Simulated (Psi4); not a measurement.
**SrF (SMILES [F][Sr]): UTPSS/def2-TZVPP (core potential)**

What is the vertical ionisation energy of SrF at UTPSS/def2-TZVPP (core potential)? 

Program for the calculation: Psi4 1.11.

9 further runs of the same task are left out: 8 that didn't finish, 1 set aside as unsound or not needed.

**1. The system as given**

SrF has 2 atoms, charge 0, and is taken as a doublet. As SMILES, `[F][Sr]`. The coordinates come from a PBE0-D4/def2-TZVP relaxation.

Bond lengths: F1–Sr2 2.082 Å.

**2. The energy at UTPSS/def2-TZVPP (core potential)**

File calc.inp:

```
memory 2200 mb

molecule molecule1 {
  0 2
  F      0.000000     0.000000    -0.069330
  Sr     0.000000     0.000000     2.012350
  symmetry c1
  no_reorient
  no_com
}

set basis def2-TZVPP
set reference uks
set puream true
set e_convergence 1e-09
set d_convergence 1e-08
set scf_type pk
set dft_radial_points 99
set dft_spherical_points 590
set maxiter 100

E, wfn = energy('tpss', return_wfn=True)
oeprop(wfn, 'DIPOLE', 'QUADRUPOLE', 'MAYER_INDICES')
```

Command:

```sh
$ psi4 -n 1 calc.inp calc.out
```

calc.out:

```text
[...]
    !!!  WARNING: ECP capability is in beta. Please check occupations closely.  !!!
[...]
  Running in c1 symmetry.
[...]
  Nuclear repulsion =   22.878611967401330
[...]
  Multiplicity = 2
[...]
  Nalpha       = 10
  Nbeta        = 9
[...]
    Number of basis functions: 71
[...]
   @UKS iter   1:  -130.49462639698501   -1.32793e-01   9.51875e-03 ADIIS/DIIS
[...]
   @UKS iter  12:  -130.65867955586205   -3.18323e-12   3.03223e-09 DIIS
[...]
   @S^2 Observed:                7.501237301E-01
[...]
    Orbital Energies [Eh]
    ---------------------
    Alpha Occupied:
       1A    -24.296302     2A     -1.513477     3A     -0.989269
       4A     -0.833513     5A     -0.833513     6A     -0.805834
       7A     -0.278273     8A     -0.274557     9A     -0.274557
      10A     -0.121947
    Alpha Virtual:
      11A     -0.054550    12A     -0.054550    13A     -0.039731
      14A     -0.035472    15A     -0.035472    16A      0.011471
      17A      0.011471    18A      0.037151    19A      0.045829
      20A      0.078179    21A      0.078179    22A      0.081301
      23A      0.081301    24A      0.094808    25A      0.098338
[...]
  @UKS Final Energy:  -130.65867955586205
   => Energetics <=
    Nuclear Repulsion Energy =             22.8786119674013300
    One-Electron Energy =                -236.6169270111263359
    Two-Electron Energy =                  97.9224223759583623
    DFT Exchange-Correlation Energy =     -14.8427868880954108
    Empirical Dispersion Energy =           0.0000000000000000
    VV10 Nonlocal Energy =                  0.0000000000000000
    Total Energy =                       -130.6586795558620508
[...]
 Multipole Moments:
 ------------------------------------------------------------------------------------
     Multipole            Electronic (a.u.)      Nuclear  (a.u.)        Total (a.u.)
 ------------------------------------------------------------------------------------
 L = 1.  Multiply by 2.5417464519 to convert [e a0] to [Debye]
 Dipole X            :          0.0000001            0.0000000            0.0000001
 Dipole Y            :         -0.0000000            0.0000000           -0.0000000
 Dipole Z            :        -35.6163737           36.8487713            1.2323976
 Magnitude           :                                                    1.2323976
 L = 2.  Multiply by 1.3450342976 to convert [e a0^2] to [Debye ang]
 Quadrupole XX       :        -20.4040904            0.0000000          -20.4040904
 Quadrupole XY       :         -0.0000001            0.0000000           -0.0000001
[...]
```

It took 27 s on 1 thread of Intel Xeon at 2.50GHz (Skylake/Cascade Lake), shared host; peak memory 0.75 GiB.

**3. The singlet cation, same level**

File fsr_ase.py:

```python
import numpy as np
from ase.calculators.psi4 import Psi4
from ase import Atoms

atoms = Atoms(['F', 'Sr'], positions=[
    [0.000000, 0.000000, -0.069330],
    [0.000000, 0.000000, 2.012350],
])
calc = Psi4(atoms=atoms, method='tpss', basis='def2-TZVPP', memory='2200MB', num_threads=1, charge=1, multiplicity=1, label='psi4-calc')
calc.psi4.set_options({'puream': True, 'e_convergence': 1e-09, 'd_convergence': 1e-08, 'scf_type': 'pk', 'dft_radial_points': 99, 'dft_spherical_points': 590})
atoms.calc = calc

print(f'energy: {atoms.get_potential_energy():.6f} eV')
```

Command:

```sh
$ python fsr_ase.py
```

psi4-calc.dat:

```text
[...]
    !!!  WARNING: ECP capability is in beta. Please check occupations closely.  !!!
[...]
  Running in c1 symmetry.
[...]
  Nuclear repulsion =   22.878611967401330
[...]
  Multiplicity = 1
[...]
  Nalpha       = 9
  Nbeta        = 9
[...]
    Number of basis functions: 71
[...]
   @RKS iter   1:  -130.29708758317108    6.47242e-02   9.52199e-03 DIIS/ADIIS
[...]
   @RKS iter  11:  -130.46292736580574   -7.67386e-13   3.85468e-10 DIIS
[...]
    Orbital Energies [Eh]
    ---------------------
    Doubly Occupied:
       1A    -24.480809     2A     -1.742961     3A     -1.175501
       4A     -1.061951     5A     -1.061951     6A     -1.026156
       7A     -0.460084     8A     -0.453279     9A     -0.453279
[...]
  @RKS Final Energy:  -130.46292736580574
   => Energetics <=
    Nuclear Repulsion Energy =             22.8786119674013300
    One-Electron Energy =                -232.7890341215620538
    Two-Electron Energy =                  94.1526118211910159
    DFT Exchange-Correlation Energy =     -14.7051170328360268
    Empirical Dispersion Energy =           0.0000000000000000
    VV10 Nonlocal Energy =                  0.0000000000000000
    Total Energy =                       -130.4629273658057400
[...]
 Multipole Moments:
 ------------------------------------------------------------------------------------
     Multipole            Electronic (a.u.)      Nuclear  (a.u.)        Total (a.u.)
 ------------------------------------------------------------------------------------
 L = 1.  Multiply by 2.5417464519 to convert [e a0] to [Debye]
 Dipole X            :         -0.0000000            0.0000000           -0.0000000
 Dipole Y            :          0.0000000            0.0000000            0.0000000
 Dipole Z            :         25.1346353          -22.1214492            3.0131860
 Magnitude           :                                                    3.0131860
[...]
```

On the terminal:

```text
energy: -3550.077078 eV
```

Run time: 19 s. Hardware: 1 thread of Intel Xeon at 2.50GHz (Skylake/Cascade Lake), shared host; peak memory 0.76 GiB.

**4. Outcome**

At UTPSS/def2-TZVPP (core potential):

| quantity | value |
| --- | --- |
| doublet SrF: total energy | -130.65868 Eh |
| doublet SrF: dipole moment | 3.13 D |
| doublet SrF: HOMO energy (highest over α and β) | -3.32 eV |
| doublet SrF: LUMO energy (lowest over α and β) | -2.71 eV |
| doublet SrF: ⟨S²⟩ | 0.750 |
| singlet cation: total energy | -130.46293 Eh |
| singlet cation: HOMO energy | -12.33 eV |
| singlet cation: LUMO energy | -7.40 eV |
| singlet cation: HOMO–LUMO gap | 4.94 eV |
| vertical ionisation energy (to the singlet cation) | 5.327 eV |

Removing an electron at fixed nuclei costs 5.33 eV (123 kcal/mol). 
